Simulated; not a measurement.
# SiMo6: from a guess to a relaxed structure, part 2 of 3

Where does this trial cell of SiMo6 go when cell and atoms are let free?

DFT PBE, scalar-relativistic, plane waves, PAW. Earlier steps stand in the parts before.

### 3 Rough relaxation on the coarse mesh

Contents of input.yaml:

```yaml
crystal:
  lattice:
    - [4.85507704, 0.0, 0.0]
    - [0.0, 4.85507704, 0.0]
    - [0.0, 0.0, 4.85507704]
  atoms:
    - { symbol: Si, position: [0.0, 0.0, 0.0] }
    - { symbol: Mo, position: [0.19750001, 0.5, 0.5] }
    - { symbol: Mo, position: [0.5, 0.19750001, 0.5] }
    - { symbol: Mo, position: [0.80249999, 0.5, 0.5] }
    - { symbol: Mo, position: [0.5, 0.80249999, 0.5] }
    - { symbol: Mo, position: [0.5, 0.5, 0.19750001] }
    - { symbol: Mo, position: [0.5, 0.5, 0.80249999] }
basis:
  ecutwfc: 420
kpoints:
  mp_grid: { grid: [4, 4, 4] }
hamiltonian:
  xc: pbe
scf:
  occupations: { method: gaussian, width: 0.1 }
  lower_state_search: "off"
output:
  forces: true
  stress: true
  eigenvalues: true
relax:
  adjacent_minimum: "off"
  f_tol: 0.04
  max_steps: 70
  cell: { stress_tol: 0.4 }
```

Started as:

```bash
$ dft run input.yaml --threads 1 --pin off --max-ram 2048MiB --backend cpu --events-out ev --progress --plain --runs-dir out
```

What it wrote:

```text
Warning: RAYON_NUM_THREADS=1 ignored (pool sized by the plan → 1); use --threads N
Engine: dft, x86_64-unknown-linux-gnu
Pseudopotentials: kind: paw
Pseudopotential: Si, paw, valence charge 4, recommended cutoff 420 eV (normal), Si.paw
Pseudopotential: Mo, paw, valence charge 14, recommended cutoff 420 eV (normal), Mo.paw
Functional definition: PBE
  parameter kappa = 0.804
  parameter beta = 0.06672455060314922
  exchange = pbe_x(kappa = kappa, mu = beta*pi^2/3)
  correlation = pbe_c(beta = beta)
Crystal: 7 atoms, lattice volume = 114.443 Å³
Basis set: ecut = 420 eV, 2205 PW (Γ), exchange–correlation on 72×72×72 points (8 copies of the dense FFT grid, shifted against one another)
Bands: 53, of which v1, the nominal top of the filled ones, is band 44 counted from 1 (43 counted from 0)
Symmetry: 48 space group operations
Space group: Pm-3m (ITA 221), of the structure as read, at distance tolerance 4.9e-5 Å
k-points: 10 of 64
Non-local potential: Si, projectors of the file, l = 0: 2, l = 1: 2, l = 2: 2
Non-local potential: Mo, projectors of the file, l = 0: 3, l = 1: 2, l = 2: 2, l = 3: 1
PAW form: soft (Blöchl's): semilocal exchange-correlation on the pseudo side does not see the compensation charge
PAW one-centre angular grid: Si, 110 points (default); XC on 64 Gauss nodes
PAW one-centre angular grid: Mo, 590 points (default); XC on 64 Gauss nodes
Initial density: superposition of atomic densities (neutral atoms: chi_scale 0, normalization atom), corrected by the library's trained network
Initial wavefunctions: pseudopotential atomic-orbital guess
Functional: x = pbe(κ = 0.804, μ = 0.2195149727645171), c = pbe(β = 0.06672455060314922)
SCF iter   1: F=—  HF=-30324.319284 eV  |F-HF|=—  |Δ(HF+E_count)|=         —  Δρ=3.33e-2  dr2=1.29e0  ethr=1.77e-3  ⟨swp⟩=7.0  Hψ=2251  notcnv=0
preconditioner: auto → Kerker (q_TF=auto, 2.611 Å⁻¹)  [metal: Δε(μ)=0.108 eV  Ē_g=5.900 eV  σ=0.100 eV  W_gap=0.48  n_scr=32 (ndim 8)  ℏωp=22.0 eV  f_vac=0.003  D(μ)=6.35/eV (n_scr^D=56)]
SCF iter   2: F=—  HF=-30324.146958 eV  |F-HF|=—  |Δ(HF+E_count)|=   1.72e-1  Δρ=1.83e-2  dr2=3.98e-1  ethr=1.47e-3  ⟨swp⟩=2.0  Hψ=659  notcnv=0  defer=17
SCF iter   3: F=—  HF=-30324.083668 eV  |F-HF|=—  |Δ(HF+E_count)|=   6.33e-2  Δρ=2.79e-3  dr2=1.18e-2  ethr=4.52e-4  ⟨swp⟩=2.0  Hψ=768  notcnv=0  defer=25
SCF iter   4: F=—  HF=-30324.083236 eV  |F-HF|=—  |Δ(HF+E_count)|=   4.31e-4  Δρ=7.67e-4  dr2=1.18e-3  ethr=1.34e-5  ⟨swp⟩=2.0  Hψ=762  notcnv=0  defer=25
SCF iter   5: F=—  HF=-30324.083110 eV  |F-HF|=—  |Δ(HF+E_count)|=   1.26e-4  Δρ=1.63e-4  dr2=5.02e-5  ethr=1.34e-6  ⟨swp⟩=2.0  Hψ=692  notcnv=0  defer=25
SCF iter   6: F=—  HF=-30324.082983 eV  |F-HF|=—  |Δ(HF+E_count)|=   1.27e-4  Δρ=3.09e-5  dr2=1.56e-6  ethr=5.70e-8  ⟨swp⟩=2.0  Hψ=719  notcnv=0  defer=26
SCF iter   7: F=—  HF=-30324.082983 eV  |F-HF|=—  |Δ(HF+E_count)|=   6.00e-8  Δρ=6.48e-6  dr2=1.01e-7  ethr=1.14e-10  ⟨swp⟩=9.7  Hψ=2478  notcnv=0
SCF iter   8: F=-30324.082983 eV  HF=-30324.082983 eV  |F-HF|=5.82e-11  |Δ(HF+E_count)|=   1.16e-8  Δρ=1.14e-6  dr2=1.27e-9  ethr=1.14e-10  ⟨swp⟩=4.2  Hψ=1663  notcnv=0
SCF 1 converged in 8 iterations: F = -30324.082983 eV  dr2 = 1.27e-9
relax step   1: F+E_penalty+E_count = -30324.08298296 eV  Δ(F+E_penalty+E_count) = +0.000e0 eV  max|allowed force component| = 1.432e1 eV/Å  Δτ_max = 0.0000 Å  P = +166.702 GPa  Ω = 114.443 Å³  (8 SCF iters, dr2 threshold 1.00e-7 eV, accepted)
Crystal: 7 atoms, lattice volume = 132.272 Å³
Basis set: ecut = 420 eV, 2553 PW (Γ), exchange–correlation on 72×72×72 points (8 copies of the dense FFT grid, shifted against one another)
Initial density: handed on by an earlier stage of this run
Initial wavefunctions: those handed on with the density
SCF iter   1: F=—  HF=-30341.107201 eV  |F-HF|=—  |Δ(HF+E_count)|=         —  Δρ=3.83e-2  dr2=6.91e0  ethr=3.10e-3  ⟨swp⟩=8.5  Hψ=2183  notcnv=0
preconditioner: auto → Kerker (q_TF=auto, 2.549 Å⁻¹)  [metal: Δε(μ)=0.025 eV  Ē_g=4.919 eV  σ=0.100 eV  W_gap=0.14  n_scr=32 (ndim 8)  ℏωp=20.4 eV  f_vac=0.005  D(μ)=9.14/eV (n_scr^D=92)]
SCF iter   2: F=—  HF=-30340.259183 eV  |F-HF|=—  |Δ(HF+E_count)|=   8.48e-1  Δρ=2.06e-2  dr2=2.23e0  ethr=3.10e-3  ⟨swp⟩=2.8  Hψ=886  notcnv=0  defer=17
SCF iter   3: F=—  HF=-30339.865218 eV  |F-HF|=—  |Δ(HF+E_count)|=   3.94e-1  Δρ=3.52e-3  dr2=2.66e-2  ethr=2.54e-3  ⟨swp⟩=2.1  Hψ=779  notcnv=0  defer=17
SCF iter   4: F=—  HF=-30339.862410 eV  |F-HF|=—  |Δ(HF+E_count)|=   2.81e-3  Δρ=1.15e-3  dr2=5.97e-3  ethr=3.02e-5  ⟨swp⟩=2.9  Hψ=1052  notcnv=0  defer=16
SCF iter   5: F=—  HF=-30339.861907 eV  |F-HF|=—  |Δ(HF+E_count)|=   5.03e-4  Δρ=4.10e-4  dr2=2.89e-4  ethr=6.79e-6  ⟨swp⟩=2.0  Hψ=633  notcnv=0  defer=16
SCF iter   6: F=—  HF=-30339.861939 eV  |F-HF|=—  |Δ(HF+E_count)|=   3.17e-5  Δρ=1.32e-4  dr2=3.62e-5  ethr=3.29e-7  ⟨swp⟩=2.0  Hψ=684  notcnv=0  defer=16
SCF iter   7: F=—  HF=-30339.861954 eV  |F-HF|=—  |Δ(HF+E_count)|=   1.50e-5  Δρ=2.78e-5  dr2=1.34e-6  ethr=4.11e-8  ⟨swp⟩=2.0  Hψ=684  notcnv=0  defer=16
SCF iter   8: F=-30339.861955 eV  HF=-30339.861955 eV  |F-HF|=7.28e-9  |Δ(HF+E_count)|=   8.60e-7  Δρ=7.69e-6  dr2=9.26e-8  ethr=7.95e-10  ⟨swp⟩=11.6  Hψ=2100  notcnv=0
SCF 2 converged in 8 iterations: F = -30339.861955 eV  dr2 = 9.26e-8
relax step   2: F+E_penalty+E_count = -30339.86195469 eV  Δ(F+E_penalty+E_count) = -1.578e1 eV  max|allowed force component| = 9.805e-1 eV/Å  Δτ_max = 0.0539 Å  P = +88.039 GPa  Ω = 132.272 Å³  energy of the carried Pulay correction = -7.034e-3 eV  (8 SCF iters, dr2 threshold 7.00e-7 eV, accepted)
Crystal: 7 atoms, lattice volume = 151.713 Å³
Basis set: ecut = 420 eV, 2945 PW (Γ), exchange–correlation on 72×72×72 points (8 copies of the dense FFT grid, shifted against one another)
iter 1 solved again at ethr=1.85e-3 eV; its pass at ethr=3.10e-3 eV (dr2=1.63e0 eV) is discarded
SCF iter   1: F=—  HF=-30347.966491 eV  |F-HF|=—  |Δ(HF+E_count)|=         —  Δρ=1.83e-2  dr2=1.64e0  ethr=1.85e-3  ⟨swp⟩=1.0  Hψ=2655  notcnv=0
preconditioner: auto → LDOS  [insulator: Δε(μ)=0.145 eV  Ē_g=4.253 eV  σ=0.100 eV  W_gap=0.67  n_scr=32 (ndim 8)  ℏωp=19.1 eV  f_vac=0.016  D(μ)=4.71/eV (n_scr^D=32)  ε∞_Penn≈21.1  β→1.0]
SCF iter   2: F=—  HF=-30347.763350 eV  |F-HF|=—  |Δ(HF+E_count)|=   2.03e-1  Δρ=1.10e-2  dr2=4.71e-1  ethr=1.85e-3  ⟨swp⟩=2.9  Hψ=843  notcnv=0
SCF iter   3: F=—  HF=-30347.703081 eV  |F-HF|=—  |Δ(HF+E_count)|=   6.03e-2  Δρ=1.60e-3  dr2=6.43e-3  ethr=5.36e-4  ⟨swp⟩=2.2  Hψ=827  notcnv=0  defer=16
SCF iter   4: F=—  HF=-30347.702063 eV  |F-HF|=—  |Δ(HF+E_count)|=   1.02e-3  Δρ=6.57e-4  dr2=1.42e-3  ethr=7.31e-6  ⟨swp⟩=2.0  Hψ=870  notcnv=0  defer=16
SCF iter   5: F=—  HF=-30347.701766 eV  |F-HF|=—  |Δ(HF+E_count)|=   2.97e-4  Δρ=1.47e-4  dr2=1.62e-5  ethr=1.61e-6  ⟨swp⟩=2.3  Hψ=772  notcnv=0  defer=16
SCF iter   6: F=—  HF=-30347.701792 eV  |F-HF|=—  |Δ(HF+E_count)|=   2.59e-5  Δρ=3.67e-5  dr2=3.85e-6  ethr=1.84e-8  ⟨swp⟩=2.0  Hψ=891  notcnv=0  defer=16
SCF iter   7: F=-30347.701792 eV  HF=-30347.701792 eV  |F-HF|=6.19e-8  |Δ(HF+E_count)|=   2.05e-7  Δρ=9.84e-6  dr2=7.65e-8  ethr=7.95e-10  ⟨swp⟩=8.4  Hψ=2186  notcnv=0
SCF 3 converged in 7 iterations: F = -30347.701792 eV  dr2 = 7.65e-8
relax step   3: F+E_penalty+E_count = -30347.70179222 eV  Δ(F+E_penalty+E_count) = -7.840e0 eV  max|allowed force component| = 1.397e0 eV/Å  Δτ_max = 0.0048 Å  P = +46.067 GPa  Ω = 151.713 Å³  energy of the carried Pulay correction = -1.364e-2 eV  (7 SCF iters, dr2 threshold 7.00e-7 eV, accepted)
[... from here on, the SCF cycles and remarks between the steps are left out ...]
relax step   4: F+E_penalty+E_count = -30351.86480202 eV  Δ(F+E_penalty+E_count) = -4.163e0 eV  max|allowed force component| = 4.160e-1 eV/Å  Δτ_max = 0.0055 Å  P = +19.179 GPa  Ω = 172.821 Å³  energy of the carried Pulay correction = -1.982e-2 eV  (8 SCF iters, dr2 threshold 7.00e-7 eV, accepted)
relax step   5: F+E_penalty+E_count = -30353.19533093 eV  Δ(F+E_penalty+E_count) = -1.331e0 eV  max|allowed force component| = 1.248e-1 eV/Å  Δτ_max = 0.0026 Å  P = +4.231 GPa  Ω = 191.796 Å³  energy of the carried Pulay correction = -2.468e-2 eV  (8 SCF iters, dr2 threshold 7.00e-7 eV, accepted)
relax step   6: F+E_penalty+E_count = -30353.28184378 eV  Δ(F+E_penalty+E_count) = -8.651e-2 eV  max|allowed force component| = 2.345e-2 eV/Å  Δτ_max = 0.0010 Å  P = +0.386 GPa  Ω = 197.946 Å³  energy of the carried Pulay correction = -2.613e-2 eV  (6 SCF iters, dr2 threshold 7.00e-7 eV, accepted)
relax step   7: F+E_penalty+E_count = -30353.76723326 eV  Δ(F+E_penalty+E_count) = -4.854e-1 eV  max|allowed force component| = 1.095e-2 eV/Å  Δτ_max = 0.0000 Å  P = +4.061 GPa  Ω = 197.946 Å³  stress off target by 4.06e0 GPa  SCF on the basis re-selected at this cell (its energy is not comparable with the rows above)  (8 SCF iters)
relax step   8: F+E_penalty+E_count = -30353.87483559 eV  Δ(F+E_penalty+E_count) = -1.076e-1 eV  max|allowed force component| = 1.157e-1 eV/Å  Δτ_max = 0.0005 Å  P = +1.163 GPa  Ω = 204.722 Å³  energy of the carried Pulay correction = -1.021e-3 eV  (6 SCF iters, dr2 threshold 7.00e-7 eV, accepted)
relax step   9: F+E_penalty+E_count = -30353.89832868 eV  Δ(F+E_penalty+E_count) = -2.349e-2 eV  max|allowed force component| = 2.552e-1 eV/Å  Δτ_max = 0.0105 Å  P = +0.032 GPa  Ω = 208.481 Å³  energy of the carried Pulay correction = -1.673e-3 eV  (7 SCF iters, dr2 threshold 7.00e-7 eV, accepted)
relax step  10: F+E_penalty+E_count = -30354.06134592 eV  Δ(F+E_penalty+E_count) = -1.630e-1 eV  max|allowed force component| = 6.887e-1 eV/Å  Δτ_max = 0.0402 Å  P = -1.320 GPa  Ω = 217.442 Å³  energy of the carried Pulay correction = -3.498e-3 eV  (7 SCF iters, dr2 threshold 7.00e-7 eV, accepted)
relax step  11: F+E_penalty+E_count = -30353.90428105 eV  Δ(F+E_penalty+E_count) = +1.571e-1 eV  max|allowed force component| = 9.800e-1 eV/Å  Δτ_max = 0.0695 Å  P = -0.550 GPa  Ω = 231.438 Å³  energy of the carried Pulay correction = -7.200e-3 eV  (9 SCF iters, dr2 threshold 7.00e-7 eV, rejected (line search))
relax step  12: F+E_penalty+E_count = -30354.06336680 eV  Δ(F+E_penalty+E_count) = -2.021e-3 eV  max|allowed force component| = 4.834e-1 eV/Å  Δτ_max = 0.0235 Å  P = +2.577 GPa  Ω = 210.661 Å³  energy of the carried Pulay correction = -2.080e-3 eV  (10 SCF iters, accepted)
relax step  13: F+E_penalty+E_count = -30354.11796999 eV  Δ(F+E_penalty+E_count) = -5.460e-2 eV  max|allowed force component| = 4.377e-2 eV/Å  Δτ_max = 0.0033 Å  P = -0.091 GPa  Ω = 217.380 Å³  energy of the carried Pulay correction = -3.484e-3 eV  (6 SCF iters, dr2 threshold 7.00e-7 eV, accepted)
relax step  14: F+E_penalty+E_count = -30354.11817899 eV  Δ(F+E_penalty+E_count) = -2.090e-4 eV  max|allowed force component| = 1.501e-3 eV/Å  Δτ_max = 0.0012 Å  P = -0.004 GPa  Ω = 217.361 Å³  energy of the carried Pulay correction = -3.479e-3 eV  (5 SCF iters, dr2 threshold 1.20e-7 eV, accepted)
Basis set: ecut = 420 eV, 4169 PW (Γ), exchange–correlation on 90×90×90 points (8 copies of the dense FFT grid, shifted against one another)
iter 1 solved again at ethr=3.22e-7 eV; its pass at ethr=3.10e-3 eV (dr2=2.83e-4 eV) is discarded
SCF iter   1: F=—  HF=-30354.120242 eV  |F-HF|=—  |Δ(HF+E_count)|=         —  Δρ=1.67e-4  dr2=5.52e-6  ethr=3.22e-7  ⟨swp⟩=3.8  Hψ=3375  notcnv=0
preconditioner: auto → LDOS  [metal: Δε(μ)=0.026 eV  Ē_g=3.046 eV  σ=0.100 eV  W_gap=0.14  n_scr=56 (ndim 8)  ℏωp=15.9 eV  f_vac=0.051  D(μ)=9.47/eV (n_scr^D=80)  β→1.0]
SCF iter   2: F=—  HF=-30354.120668 eV  |F-HF|=—  |Δ(HF+E_count)|=   4.27e-4  Δρ=1.64e-5  dr2=3.47e-7  ethr=6.27e-9  ⟨swp⟩=2.0  Hψ=973  notcnv=0
SCF iter   3: F=—  HF=-30354.120668 eV  |F-HF|=—  |Δ(HF+E_count)|=   7.07e-8  Δρ=6.40e-6  dr2=1.63e-7  ethr=3.95e-10  ⟨swp⟩=2.0  Hψ=974  notcnv=0
SCF iter   4: F=—  HF=-30354.120668 eV  |F-HF|=—  |Δ(HF+E_count)|=   2.57e-8  Δρ=1.67e-6  dr2=1.01e-8  ethr=1.86e-10  ⟨swp⟩=2.0  Hψ=810  notcnv=0
SCF iter   5: F=-30354.120668 eV  HF=-30354.120668 eV  |F-HF|=1.46e-10  |Δ(HF+E_count)|=  1.82e-10  Δρ=4.60e-7  dr2=5.99e-10  ethr=5.09e-12  ⟨swp⟩=6.1  Hψ=1828  notcnv=0
SCF 15 converged in 5 iterations: F = -30354.120668 eV  dr2 = 5.99e-10
relax step  15: F+E_penalty+E_count = -30354.12066798 eV  Δ(F+E_penalty+E_count) = -2.489e-3 eV  max|allowed force component| = 1.839e-3 eV/Å  Δτ_max = 0.0000 Å  P = -0.021 GPa  Ω = 217.361 Å³  stress off target by 2.06e-2 GPa  SCF on the basis re-selected at this cell (its energy is not comparable with the rows above)  (5 SCF iters)
basis re-selected at this cell: Δ(F+E_penalty+E_count) = -2.489e-3 eV, ΔP = -0.017 GPa vs the last step (what re-selecting the basis moved, of the pressure what is left beyond the Pulay correction that the steps carried, after the strain that the cell walked since its last selection, with what the two solves' SCF thresholds leave and, on support functions, any second-order correction that the steps lacked; it is no measure of the basis error at this ecutwfc). The dense FFT grid was sized anew with the basis: this SCF ran on 45×45×45 points, the steps before it on 40×40×40, so part of this shift can come from that change (see relax.cell in the input reference). This SCF's stress stands 2.06e-2 GPa from its target on what of the cell is left free (relax.cell.stress_tol is 4.00e-1 GPa) and its largest allowed force component is 1.84e-3 eV/Å (relax.f_tol is 4.00e-2 eV/Å): within both
SCF converged after 5 iterations
Free energy (F): -30354.120668 eV
Harris-Foulkes:  -30354.120668 eV  (|F-HF|=1.46e-10)
Internal energy: -30354.073312 eV  (E = F + TS)
E sigma→0 (E₀):  -30354.096990 eV
Entropy (-TS):   -0.047356 eV (-6.765 meV/atom)
Fermi energy:    7.302044 eV
--- Per-component energies (eV) ---
  E_band       = -1389.192301
  E_kinetic    = 2682.932417
  E_local      = -13040.767628  (includes V_loc(G=0)·N_el)
  E_nonlocal   = 906.003202
  E_hartree    = 5169.126682
  E_xc         = -1140.593509
  E_vxc        = -1399.448307  (∫ρ·V_xc dr)
  E_paw        = -19726.741366  (= ΣΔE_a)
  E_vpaw       = -876.167138  (= ΣTr[D̂ρ^β])
  E_aug_tail   = 0.000266  (compensation charges beyond the density's cutoff)
  E_ewald      = -5204.033377
  E_smearing   = -0.047356  (= −TS)
  E_closure    = -0.000000  (closes the sum)
  Σ components = -30354.120668   (vs F -30354.120668, Δ=0.00e0)
--- Forces (eV/Å), atoms counted from 1 ---
  atom   1  Si     0.00000000    -0.00000000     0.00000000
  atom   2  Mo     0.00183856     0.00000000     0.00000000
  atom   3  Mo    -0.00000000     0.00183856    -0.00000000
  atom   4  Mo    -0.00183856    -0.00000000    -0.00000000
  atom   5  Mo     0.00000000    -0.00183856     0.00000000
  atom   6  Mo    -0.00000000     0.00000000     0.00183856
  atom   7  Mo     0.00000000    -0.00000000    -0.00183856
  max |Σ_I F_I| component: 2.39e-17 eV/Å
--- Stress (GPa, compression-positive) ---
       -0.020619      -0.000000      -0.000000
       -0.000000      -0.020619      -0.000000
       -0.000000      -0.000000      -0.020619
  P = ⅓ Tr σ = -0.0206 GPa (-0.206 kbar)
--- Band table (eV; the first three rows and the last of 10) ---
  k-point 0: bands = ["-53.1979", "-52.8448", "-52.8448", "-52.7439", "-52.7439", "-52.7439", "-28.6840", "-27.4422", "-27.4422", "-27.4422", "-27.3671", "-27.3671", "-27.3671", "-27.3246", "-27.3246", "-26.9691", "-26.9691", "-26.9691", "-26.4248", "-26.4248", "-26.4248", "-26.1648", "-26.1648", "-26.1648", "1.0086", "1.7882", "4.6432", "4.6865", "4.6865", "4.6865", "5.4170", "5.4320", "5.4320", "5.5643", "5.5643", "5.5643", "6.3019", "6.3019", "6.3019", "7.0186", "7.0186", "7.0186", "7.2011", "7.2011", "8.2332", "8.2332", "8.2332", "8.2746", "8.2746", "8.2746", "8.9688", "8.9688", "8.9688"]
  k-point 1: bands = ["-53.1777", "-52.9085", "-52.8448", "-52.7439", "-52.7439", "-52.7003", "-28.5969", "-27.7995", "-27.4475", "-27.4475", "-27.3811", "-27.3811", "-27.3671", "-27.3246", "-27.0233", "-26.9691", "-26.9240", "-26.9240", "-26.4645", "-26.4645", "-26.4248", "-26.1971", "-26.1508", "-26.1508", "1.0624", "2.0450", "4.3685", "4.6022", "4.6990", "4.6990", "5.2599", "5.3095", "5.3095", "5.5117", "5.6280", "5.6873", "6.2572", "6.5992", "6.5992", "6.7591", "7.0637", "7.0637", "7.1028", "7.2027", "7.7971", "7.8947", "7.8947", "8.5216", "8.8190", "8.8859", "8.8859", "8.9682", "8.9682"]
  k-point 2: bands = ["-53.1510", "-52.9618", "-52.8448", "-52.7439", "-52.7439", "-52.6737", "-28.4556", "-28.0566", "-27.4543", "-27.4543", "-27.3913", "-27.3913", "-27.3671", "-27.3246", "-26.9691", "-26.8756", "-26.8756", "-26.8687", "-26.5076", "-26.5076", "-26.4248", "-26.2371", "-26.1391", "-26.1391", "1.1172", "2.4015", "4.0323", "4.4168", "4.7089", "4.7089", "5.1532", "5.1532", "5.1671", "5.7471", "5.7635", "5.9510", "6.1538", "6.3394", "6.6969", "6.6969", "7.1344", "7.1812", "7.1812", "7.2071", "7.3332", "7.9172", "7.9172", "8.5275", "8.7718", "8.7718", "8.9532", "9.3268", "9.6424"]
  k-point 9: bands = ["-52.9892", "-52.9618", "-52.9618", "-52.9618", "-52.6222", "-52.6222", "-28.0248", "-28.0248", "-28.0248", "-27.5264", "-27.5264", "-27.5264", "-27.4590", "-26.7969", "-26.7969", "-26.7969", "-26.7329", "-26.7329", "-26.7329", "-26.6054", "-26.6054", "-26.6054", "-25.9625", "-25.9625", "1.1704", "4.0782", "4.0782", "4.0782", "4.4683", "4.8477", "4.8477", "4.8477", "4.9148", "6.2297", "6.4305", "6.4305", "6.4411", "6.4411", "6.4411", "6.6498", "6.6498", "6.6498", "6.8034", "6.8034", "6.8034", "7.9725", "7.9725", "7.9725", "8.7822", "8.7822", "8.7822", "8.9807", "8.9807"]
--- Relaxed structure (13 steps of the walk, 12 accepted, 2 SCFs on fresh bases) ---
  F+E_penalty+E_count = -30354.12066798 eV   max|allowed force component| = 1.839e-3 eV/Å   (the final SCF, on the basis selected at the relaxed cell)
  cell:  # Å, volume = 217.3612 Å³
    - [6.012577734314369, 1.1231582076720768e-32, -1.6691392851356043e-33]
    - [3.0142809806685636e-33, 6.012577734314369, 0.0]
    - [-1.6691392851356046e-33, 0.0, 6.012577734314369]
  atoms:
    - { symbol: Si, position: [-1.307976569260009e-19, -5.582826820012229e-19, 1.0208597613736667e-19] }
    - { symbol: Mo, position: [0.2002310282358809, 0.5, 0.5] }
    - { symbol: Mo, position: [0.5, 0.20023102823588093, 0.5] }
    - { symbol: Mo, position: [0.7997689717641191, 0.5, 0.5] }
    - { symbol: Mo, position: [0.5, 0.7997689717641191, 0.5] }
    - { symbol: Mo, position: [0.5, 0.5, 0.20023102823588093] }
    - { symbol: Mo, position: [0.5, 0.5, 0.7997689717641191] }
```

Wall time 40 s (1 thread of AMD EPYC 9R45 (Zen 5), shared host); peak memory 0.53 GiB.

Relaxation path:

| step | E - E(step 1) (eV/cell) | largest force component (eV/Å) | pressure (GPa) | volume (Å³) |
| --- | --- | --- | --- | --- |
| 1 | 0.0000 | 14.3213 | 166.70 | 114.44 |
| 2 | -15.7790 | 0.9805 | 88.04 | 132.27 |
| 3 | -23.6188 | 1.3968 | 46.07 | 151.71 |
| 4 | -27.7818 | 0.4160 | 19.18 | 172.82 |
| 5 | -29.1123 | 0.1248 | 4.23 | 191.80 |
| 6 | -29.1989 | 0.0234 | 0.39 | 197.95 |
| 7 | -29.6842 | 0.0110 | 4.06 | 197.95 |
| 8 | -29.7919 | 0.1157 | 1.16 | 204.72 |
| 9 | -29.8153 | 0.2552 | 0.03 | 208.48 |
| 10 | -29.9784 | 0.6887 | -1.32 | 217.44 |
| 11 | -29.8213 | 0.9800 | -0.55 | 231.44 |
| 12 | -29.9804 | 0.4834 | 2.58 | 210.66 |
| 13 | -30.0350 | 0.0438 | -0.09 | 217.38 |
| 14 | -30.0352 | 0.0015 | 0.00 | 217.36 |
| 15 | -30.0377 | 0.0018 | -0.02 | 217.36 |

Step 1 is the start. Steps 7, 15 each repeat the geometry before them on a plane-wave basis chosen anew, so the energy can jump there without any move. Step 11 was tried and not accepted.

|  | before | after | change |
| --- | --- | --- | --- |
| a (Å) | 4.855 | 6.013 | +23.8 % |
| b (Å) | 4.855 | 6.013 | +23.8 % |
| c (Å) | 4.855 | 6.013 | +23.8 % |
| volume (Å³/atom) | 16.35 | 31.05 | +89.9 % |
| shortest distance (Å) | 1.918 | 2.408 | +25.6 % |
| space group (0.01 Å) | Pm-3m | Pm-3m | same |

Forces and stress were held to the start's 48 operations: a distortion of lower symmetry was not tested.

(Continued in part 3 of 3.)
